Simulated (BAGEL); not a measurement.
**Si2H3Cl2 (SMILES Cl[SiH][SiH2]Cl) at UHF/STO-3G (density fitting with qzvpp-jkfit)**

Aim: the electronic atomisation energy of Si2H3Cl2 at UHF/STO-3G (density fitting with qzvpp-jkfit), from 4 runs. 

Program for the calculation: BAGEL 1.2.2.

20 further runs of the same task are left out: 5 that didn't finish, 15 set aside as unsound or not needed.

### Step 1. The structure to begin with

Si2H3Cl2 has 7 atoms, charge 0, and is taken as a doublet. As SMILES, `Cl[SiH][SiH2]Cl`. The coordinates come from a PBE0-D4/def2-TZVP relaxation. This is one conformer, not always the lowest.

Bond lengths: Cl1–Si2 2.062 Å, Si2–Si3 2.336 Å, Si3–Cl4 2.060 Å, Si2–H5 1.490 Å, Si3–H6 1.485 Å, Si3–H7 1.482 Å. Angles: Cl1–Si2–Si3 109.1°, Si2–Si3–Cl4 106.7°, Cl1–Si2–H5 107.9°, Si3–Si2–H5 113.8°, Si2–Si3–H6 113.3°, Si2–Si3–H7 110.1°, Cl4–Si3–H6 108.2°, Cl4–Si3–H7 108.8°, H6–Si3–H7 109.5°.

### Step 2. A single-point energy at UHF/STO-3G (density fitting with qzvpp-jkfit)

Input file hf.json:

```json
{ "bagel" : [

{
  "title" : "molecule",
  "basis" : "sto-3g",
  "df_basis" : "qzvpp-jkfit",
  "angstrom" : true,
  "geometry" : [
    { "atom" : "Cl", "xyz" : [       1.207900,       0.835500,      -2.379100 ] },
    { "atom" : "Si", "xyz" : [       0.658900,       1.167400,      -0.419000 ] },
    { "atom" : "Si", "xyz" : [      -0.196500,      -0.811400,       0.480700 ] },
    { "atom" : "Cl", "xyz" : [      -0.796700,      -0.378300,       2.403100 ] },
    { "atom" : "H", "xyz" : [      -0.305200,       2.302800,      -0.399800 ] },
    { "atom" : "H", "xyz" : [      -1.369800,      -1.336900,      -0.263300 ] },
    { "atom" : "H", "xyz" : [       0.862700,      -1.847200,       0.531800 ] }
  ]
},

{ "title" : "uhf", "nopen" : 1 },

{ "title" : "print", "file" : "orbitals.molden", "orbitals" : true }

]}
```

Launch:

```bash
$ BAGEL_NUM_THREADS=1 BAGEL hf.json > hf.out
```

Log:

```text
* using 1 threads per process

  ===============================================================
  ===============================================================

  *** Geometry ***

  { "atom" : "Cl", "xyz" : [      2.282600,      1.578866,     -4.495847 ] },
  { "atom" : "Si", "xyz" : [      1.245141,      2.206066,     -0.791795 ] },
  { "atom" : "Si", "xyz" : [     -0.371331,     -1.533324,      0.908391 ] },
  { "atom" : "Cl", "xyz" : [     -1.505545,     -0.714883,      4.541201 ] },
  { "atom" : "H", "xyz" : [     -0.576744,      4.351661,     -0.755513 ] },
  { "atom" : "H", "xyz" : [     -2.588547,     -2.526375,     -0.497565 ] },
  { "atom" : "H", "xyz" : [      1.630267,     -3.490702,      1.004956 ] },

  Number of auxiliary basis functions:      566

  Since a DF basis is specified, we compute 2- and 3-index integrals:
    o Being stored without compression. Storage requirement is 0.007 GB

  Number of basis functions:       39
  Number of electrons      :       65

    * METHOD: MOLECULE                             0.32

  *** Open-shell HF ***

  === Nuclear Repulsion ===
   304.6101169918

      * DIIS with orbital gradients will be used.

  === UHF iteration (sto-3g) ===
      0      -1482.11479999          0.01710615           0.11
      1      -1482.18898734          0.00344947           0.10
      2      -1482.19344748          0.00124686           0.10
      3      -1482.19445584          0.00047543           0.10
      4      -1482.19471121          0.00012618           0.11
      5      -1482.19476454          0.00002671           0.11
      6      -1482.19477277          0.00000891           0.11
      7      -1482.19477469          0.00000496           0.11
      8      -1482.19477530          0.00000210           0.11
      9      -1482.19477538          0.00000039           0.11
     10      -1482.19477538          0.00000013           0.11
     11      -1482.19477538          0.00000006           0.11
     12      -1482.19477538          0.00000003           0.11
     13      -1482.19477538          0.00000001           0.11
    * SCF iteration converged.

    * S^2 (UHF) is 0.7519

    * Permanent dipole moment:
           (   -0.142890,    -0.014643,    -0.098303) a.u.

    * METHOD: UHF                                  1.61

    * METHOD: PRINT                                0.00

  ===============================================================
```

Wall time 2.2 s (1 thread of Intel Xeon Platinum 8259CL at 2.50GHz (Skylake/Cascade Lake), shared host).

### Step 3. The Cl atom at the same level

Input file calc.json:

```json
{ "bagel" : [

{
  "title" : "molecule",
  "basis" : "sto-3g",
  "df_basis" : "qzvpp-jkfit",
  "angstrom" : true,
  "geometry" : [
    { "atom" : "Cl", "xyz" : [    0.000000,    0.000000,    0.000000 ] }
  ]
},
{
  "title" : "uhf",
  "nopen" : 1
},
{
  "title" : "print",
  "file" : "orbitals.molden",
  "orbitals" : true
}

]}
```

Run the same way, it converges to -454.54245 Eh (log not shown).

### Step 4. The H atom, same level

Input file input.json:

```json
{ "bagel" : [

{
  "title" : "molecule",
  "basis" : "sto-3g",
  "df_basis" : "qzvpp-jkfit",
  "angstrom" : true,
  "geometry" : [
    { "atom" : "H", "xyz" : [    0.000000,    0.000000,    0.000000 ] }
  ]
},
{
  "title" : "uhf",
  "nopen" : 1
},
{
  "title" : "print",
  "file" : "orbitals.molden",
  "orbitals" : true
}

]}
```

Run the same way, it converges to -0.46658 Eh (log not shown).

### Step 5. The Si atom

Changes to input.json since step 4:

```diff
@@ -8,9 +8,11 @@
   "geometry" : [
-    { "atom" : "H", "xyz" : [    0.000000,    0.000000,    0.000000 ] }
+    { "atom" : "Si", "xyz" : [       0.000000,       0.000000,       0.000000 ] }
   ]
 },
+
 {
   "title" : "uhf",
-  "nopen" : 1
+  "nopen" : 2
 },
+
 {
```

Launch:

```bash
$ BAGEL_NUM_THREADS=1 BAGEL input.json > input.out
```

Log:

```text
* using 1 threads per process

  ===============================================================
  ===============================================================

  *** Geometry ***

  { "atom" : "Si", "xyz" : [      0.000000,      0.000000,      0.000000 ] },

  Number of auxiliary basis functions:      128

  Since a DF basis is specified, we compute 2- and 3-index integrals:
    o Being stored without compression. Storage requirement is 0.000 GB

  Number of basis functions:        9
  Number of electrons      :       14

    * METHOD: MOLECULE                             0.02

  *** Open-shell HF ***

  === Nuclear Repulsion ===
     0.0000000000

      * DIIS with orbital gradients will be used.

  === UHF iteration (sto-3g) ===
      0       -285.46639827          0.00666438           0.00
      1       -285.46647031          0.00069007           0.00
      2       -285.46647119          0.00008640           0.00
      3       -285.46647121          0.00000286           0.00
      4       -285.46647121          0.00000000           0.00
    * SCF iteration converged.

    * S^2 (UHF) is 2.0000

    * Permanent dipole moment:
           (    0.000000,    -0.000000,    -0.000000) a.u.

    * METHOD: UHF                                  0.03

    * METHOD: PRINT                                0.00

  ===============================================================
```

It took 0.28 s on 1 thread of Intel Xeon Platinum 8259CL at 2.50GHz (Skylake/Cascade Lake), shared host.

### Step 6. Results

Level: UHF/STO-3G (density fitting with qzvpp-jkfit).

| quantity | value |
| --- | --- |
| molecule: total energy | -1482.19478 Eh |
| molecule: dipole moment | 0.44 D |
| molecule: ⟨S²⟩ | 0.752 |
| Cl atom: total energy | -454.54245 Eh |
| Cl atom: dipole moment | 0.00 D |
| Cl atom: ⟨S²⟩ | 0.750 |
| H atom: total energy | -0.46658 Eh |
| H atom: dipole moment | 0.00 D |
| H atom: ⟨S²⟩ | 0.750 |
| Si atom: total energy | -285.46647 Eh |
| Si atom: dipole moment | 0.00 D |
| Si atom: ⟨S²⟩ | 2.000 |
| electronic atomisation energy | 21.148 eV |

**Reading.** Taking the molecule apart into free atoms costs 21.15 eV (2041 kJ/mol), before zero-point energy and without spin-orbit coupling. Hartree–Fock lacks the correlation of the bonding pairs, which as a rule makes this value much too low; in minimal bases other errors can mask that. In a minimal basis such a difference can be off by several eV, whatever the method.
